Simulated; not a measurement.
# SnCl2 (1T (CdI2) bulk type): Wannier runs under varied settings

Which of these Wannier inputs for SnCl2 (1T (CdI2) bulk type) end well? Each is run as it stands.

Method: plane waves, PAW; the settings change from run to run, as each input shows.

1 further run of the same task is left out (it didn't finish). Runs told in other sessions of the task aren't counted.

## Step 1: The starting structure

It takes space group P-3m1 (No. 164, trigonal). The conventional cell has a = 4.230 Å, b = 4.230 Å, c = 5.734 Å, α = 90.00°, β = 90.00°, γ = 120.00°. Sn (site symmetry -3m) has 6 Cl at 2.86 Å in its first shell of neighbours. Around Cl (site symmetry 3m) lie 3 Sn at 2.86 Å.

As a file:

```
CELL_PARAMETERS angstrom
4.23027 0.00000 0.00000
-2.11514 3.66353 0.00000
0.00000 0.00000 5.73427
ATOMIC_POSITIONS crystal
Sn 0.00000 0.00000 0.00000
Cl 0.33333 0.66667 0.25955
Cl 0.66667 0.33333 0.74045
```

The cell was relaxed beforehand with r2SCAN+rVV10; those runs aren't shown. No run includes spin-orbit coupling, which matters for Sn.

## Step 2: Run 1

File input.yaml:

```yaml
crystal:
  lattice:
    - [4.230274319, 0.0, 0.0]
    - [-2.1151371595, 3.6635250252, 0.0]
    - [0.0, 0.0, 5.7342731527]
  atoms:
    - { symbol: Sn, position: [0.0, 0.0, 0.0] }
    - { symbol: Cl, position: [0.3333333333, 0.6666666667, 0.2595520302] }
    - { symbol: Cl, position: [0.6666666667, 0.3333333333, 0.7404479698] }
kpoints:
  mp_grid: { grid: [6, 6, 4] }
  band_path:
    path:
      - [[0.0, 0.0, 0.0], [0.5, 3.627230061803e-17, -1.990306011851e-18], [0.3333333333333, 0.3333333333333, -1.326870674567e-18], [0.0, 0.0, 0.0], [1.21530730744e-35, -5.763246851701e-36, 0.5], [0.5, 3.654255034942e-17, 0.5], [0.3333333333333, 0.3333333333333, 0.5], [1.21530730744e-35, -5.763246851701e-36, 0.5]]
      - [[0.5, 3.654255034942e-17, 0.5], [0.5, 3.627230061803e-17, -1.990306011851e-18]]
      - [[0.3333333333333, 0.3333333333333, 0.5], [0.3333333333333, 0.3333333333333, -1.326870674567e-18]]
    npoints: 10
hamiltonian:
  xc: pbe
scf:
  occupations: { method: fixed }
  n_extra_bands: 7
output:
  forces: false
  stress: false
  eigenvalues: true
  wannier:
    kmesh: [6, 6, 4]
    projections: [{ species: Sn, l: s, shell: 5 }, { species: Cl, l: p, shell: 3 }]
    minimise: true
    write_hr: true
    conv_tol: 1.0e-08
    max_iter: 1000
    disentanglement: { window: [11.75, -4.3] }
```

Command:

```sh
$ dft run input.yaml --threads 4 --pin off --max-ram 3686MiB --backend cpu --events-out ev --progress --plain --runs-dir out
```

Log:

```text
Error: invalid value for `output.wannier.disentanglement.window`: [11.75, -4.3] eV must be finite with min < max
```

It took 0.04 s on 4 threads of Arm Neoverse V2, shared host; peak memory 0.076 GiB.

Diagnosis: Refused before any calculation. The outer window runs backwards. To mend it, put the lower energy first.

## Step 3: Run 2

input.yaml: that of step 2 with these lines changed.

```diff
@@ -21,3 +21,3 @@
   occupations: { method: fixed }
-  n_extra_bands: 7
+  n_extra_bands: 8
 output:
@@ -28,3 +28,3 @@
     kmesh: [6, 6, 4]
-    projections: [{ species: Sn, l: s, shell: 5 }, { species: Cl, l: p, shell: 3 }]
+    projections: [{ species: Cl, l: s, shell: 3 }, { species: Cl, l: p, shell: 3 }]
     minimise: true
@@ -33,2 +33,2 @@
     max_iter: 1000
-    disentanglement: { window: [11.75, -4.3] }
+    disentanglement: { window: [-13.45, 17.4], frozen_window: [-2.09, 8.41] }
```

Command:

```sh
$ dft run input.yaml --threads 4 --pin off --max-ram 3686MiB --backend cpu --events-out ev --progress --plain --runs-dir out
```

Log:

```text
Warning: RAYON_NUM_THREADS=4 ignored (pool sized by the plan → 4); use --threads N
scf.n_extra_bands = 8 over 14 filled bands (N_el = 28.0): the run solves 22 bands
Engine: dft, aarch64-unknown-linux-gnu
Pseudopotentials: kind: paw
Pseudopotential: Sn, paw, valence charge 14, recommended cutoff 420 eV (normal), Sn.paw
Pseudopotential: Cl, paw, valence charge 7, recommended cutoff 420 eV (normal), Cl.paw
Functional definition: PBE
  parameter kappa = 0.804
  parameter beta = 0.06672455060314922
  exchange = pbe_x(kappa = kappa, mu = beta*pi^2/3)
  correlation = pbe_c(beta = beta)
Crystal: 3 atoms, lattice volume = 88.868 Å³
Basis set: ecut = 420 eV, 1717 PW (Γ)
Bands: 22, of which v1, the nominal top of the filled ones, is band 14 counted from 1 (13 counted from 0)
Symmetry: 12 space group operations
Space group: P-3m1 (ITA 164), of the structure as read, at distance tolerance 4.5e-5 Å
k-points: 24 of 144
Non-local potential: Sn, projectors of the file, l = 0: 2, l = 1: 2, l = 2: 2, l = 3: 2
Non-local potential: Cl, projectors of the file, l = 0: 2, l = 1: 2, l = 2: 2
PAW form: soft (Blöchl's): semilocal exchange-correlation on the pseudo side does not see the compensation charge
PAW one-centre angular grid: Sn, 590 points (default); XC on 64 Gauss nodes
PAW one-centre angular grid: Cl, 110 points (default); XC on 64 Gauss nodes
Initial density: superposition of atomic densities (neutral atoms: chi_scale 0, normalization atom), corrected by the library's trained network
Initial wavefunctions: pseudopotential atomic-orbital guess
Functional: x = pbe(κ = 0.804, μ = 0.2195149727645171), c = pbe(β = 0.06672455060314922)
SCF iter   1: F=—  HF=-8186.103465 eV  |F-HF|=—  |Δ(HF+E_count)|=         —  Δρ=1.31e-3  dr2=2.53e-3  ethr=1.77e-3  ⟨swp⟩=4.5  Hψ=2169  notcnv=0  defer=128
preconditioner: auto → Resta (q_TF=auto, 2.251 Å⁻¹)  ε∞=2.3  [insulator: Δε(μ)=2.046 eV  Ē_g=18.121 eV  n_scr=22 (ndim 8)  ℏωp=20.8 eV  f_vac=0.093  ε∞_Penn≈2.3]
SCF iter   2: F=—  HF=-8186.102162 eV  |F-HF|=—  |Δ(HF+E_count)|=   1.30e-3  Δρ=7.21e-4  dr2=3.80e-4  ethr=9.04e-6  ⟨swp⟩=2.6  Hψ=1121  notcnv=0  defer=141
SCF iter   3: F=—  HF=-8186.102271 eV  |F-HF|=—  |Δ(HF+E_count)|=   1.09e-4  Δρ=3.68e-4  dr2=1.27e-4  ethr=1.36e-6  ⟨swp⟩=1.0  Hψ=471  notcnv=0  defer=141
SCF iter   4: F=—  HF=-8186.102356 eV  |F-HF|=—  |Δ(HF+E_count)|=   8.42e-5  Δρ=1.42e-4  dr2=1.98e-5  ethr=4.52e-7  ⟨swp⟩=2.1  Hψ=619  notcnv=0  defer=120
SCF iter   5: F=—  HF=-8186.102373 eV  |F-HF|=—  |Δ(HF+E_count)|=   1.72e-5  Δρ=2.88e-5  dr2=1.21e-6  ethr=7.09e-8  ⟨swp⟩=2.1  Hψ=658  notcnv=0  defer=85
SCF iter   6: F=-8186.102374 eV  HF=-8186.102374 eV  |F-HF|=6.92e-9  |Δ(HF+E_count)|=   1.08e-6  Δρ=6.43e-6  dr2=6.47e-8  ethr=3.57e-10  ⟨swp⟩=7.9  Hψ=3044  notcnv=0
SCF 1 converged in 6 iterations: F = -8186.102374 eV  dr2 = 6.47e-8
NSCF: frozen V_eff on 93 k-points
NSCF: frozen V_eff on 27 k-points
the Wannier pass solved 27 of the 144 points of its mesh, and has the states at the others by symmetry: states obtained by the crystal's operations at points that were solved too leave a residual of 2.08e-13 eV (read by the count's bands and the next), within 1.11e-5 eV
NSCF: frozen V_eff on 27 k-points
the Wannier pass solved 27 of the 144 points of its mesh, and has the states at the others by symmetry: states obtained by the crystal's operations at points that were solved too leave a residual of 2.67e-13 eV (read by the count's bands and the next), within 1.11e-5 eV
SCF converged after 6 iterations
Free energy (F): -8186.102374 eV
Harris-Foulkes:  -8186.102374 eV  (|F-HF|=6.92e-9)
Internal energy: -8186.102374 eV  (E = F + TS)
E sigma→0 (E₀):  -8186.102374 eV
Fermi energy:    3.702348 eV
--- Per-component energies (eV) ---
  E_band       = -202.207666
  E_kinetic    = 505.797953
  E_local      = -1815.530385  (includes V_loc(G=0)·N_el)
  E_nonlocal   = 23.663227
  E_hartree    = 881.542935
  E_xc         = -597.827831
  E_vxc        = -340.539640  (∫ρ·V_xc dr)
  E_paw        = -5448.515993  (= ΣΔE_a)
  E_vpaw       = -338.681395  (= ΣTr[D̂ρ^β])
  E_aug_tail   = 0.000182  (compensation charges beyond the density's cutoff)
  E_ewald      = -1735.232462
  E_smearing   = -0.000000  (= −TS)
  E_closure    = 0.000000  (closes the sum)
  Σ components = -8186.102374   (vs F -8186.102374, Δ=0.00e0)
--- Band table (eV; the first three rows and the last of 24) ---
  k-point 0: bands = ["-17.0956", "-17.0821", "-17.0821", "-17.0756", "-17.0756", "-11.0572", "-10.4160", "-2.2035", "1.3323", "1.3323", "1.3812", "1.3812", "2.1307", "2.2385", "6.0288", "7.6860", "7.6860", "11.4457", "12.8083", "12.8083", "12.8271", "13.6547"]
  k-point 1: bands = ["-17.0955", "-17.0822", "-17.0822", "-17.0756", "-17.0756", "-10.9855", "-10.5028", "-2.1156", "1.2745", "1.2745", "1.4553", "1.4553", "1.4820", "2.9039", "5.8979", "7.5836", "7.5836", "11.7297", "12.3620", "12.3620", "12.8715", "14.3066"]
  k-point 2: bands = ["-17.0954", "-17.0822", "-17.0822", "-17.0756", "-17.0756", "-10.8704", "-10.6329", "-2.0212", "1.1716", "1.2471", "1.2471", "1.4992", "1.4992", "3.2416", "5.7469", "7.4867", "7.4867", "12.0583", "12.0583", "12.2918", "13.0927", "13.9569"]
  k-point 23: bands = ["-17.0950", "-17.0950", "-17.0852", "-17.0696", "-17.0696", "-10.4779", "-10.4779", "-2.7172", "-0.2280", "-0.2280", "0.2493", "1.9174", "1.9174", "3.7023", "7.7294", "7.7294", "8.0656", "12.2751", "12.2751", "12.5091", "13.4418", "14.2243"]
WARN: one of the run's output files is refused, and neither it nor the files that depend on it are written in full: <dir> frozen window holds 9 > num_wann = 8 bands at ik = 0 (ik counts from 0, the k-points of the .win, .mmn and .eig files from 1)
Error: frozen window holds 9 > num_wann = 8 bands at ik = 0 (ik counts from 0, the k-points of the .win, .mmn and .eig files from 1)
```

It took 3.7 s on 4 threads of Arm Neoverse V2, shared host; peak memory 0.4 GiB.

Diagnosis: It ended in an error. The frozen window holds more states than there are functions. To mend it, project on all shells that make up the frozen bands, or narrow the frozen window.

## Step 4: How the runs ended

```tsv
run	settings	ended	fault	time
1	PBE, 7 functions, 6×6×4, window 11.75 to -4.3 eV	refused	the outer window runs backwards	0.04 s
2	PBE, 8 functions, 6×6×4, window -13.45 to 17.4 eV, frozen -2.09 to 8.41 eV	stopped by an error	the frozen window holds more states than there are functions	3.7 s
```

In words: 1 refused, 1 stopped by an error. No run passed without a fault or warning, so no result is quoted.
